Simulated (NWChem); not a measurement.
System: CF₃O₂S, doublet; SMILES O=[S](=O)C(F)(F)F

```xyz
7

O     -1.3006    -1.4808     0.2026
S      0.0003    -1.0095    -0.3304
O      1.3000    -1.4811     0.2052
C      0.0001     0.8867     0.0161
F     -0.0018     1.1034     1.3243
F      1.0906     1.4042    -0.5351
F     -1.0885     1.4045    -0.5384
```
Atoms are numbered in this order, from 1.

Results from NWChem. Pople sets run with spherical d functions. Spin-unrestricted. Structure relaxed at the B3LYP/6-31G* (spherical d), spin-unrestricted level. No frequency run checked for a minimum. No stability test was run on the SCF state. Level: B3LYP/6-31G* with SMD (1 M gas to 1 M solution), gas-phase geometry. Reactions with the solvent are ignored.

| solvent | dielectric constant | solvation free energy (kcal/mol) | cavity-dispersion-structure term (kcal/mol) | dipole in solution (D) |
|---|---|---|---|---|
| water | 78.4 | -1.1 | (withheld) | (withheld) |
| acetonitrile | 35.7 | -2.3 | 0.2 | 2.46 |
| chloroform | 4.71 | -1.4 | 0.8 | 2.40 |
| cyclohexanone | 15.6 | -3.0 | -0.8 | 2.42 |

### Question
Some entries are withheld; supply them.

### Answer

- water, cavity-dispersion-structure term (kcal/mol): 2.7
- water, dipole in solution (D): 2.65
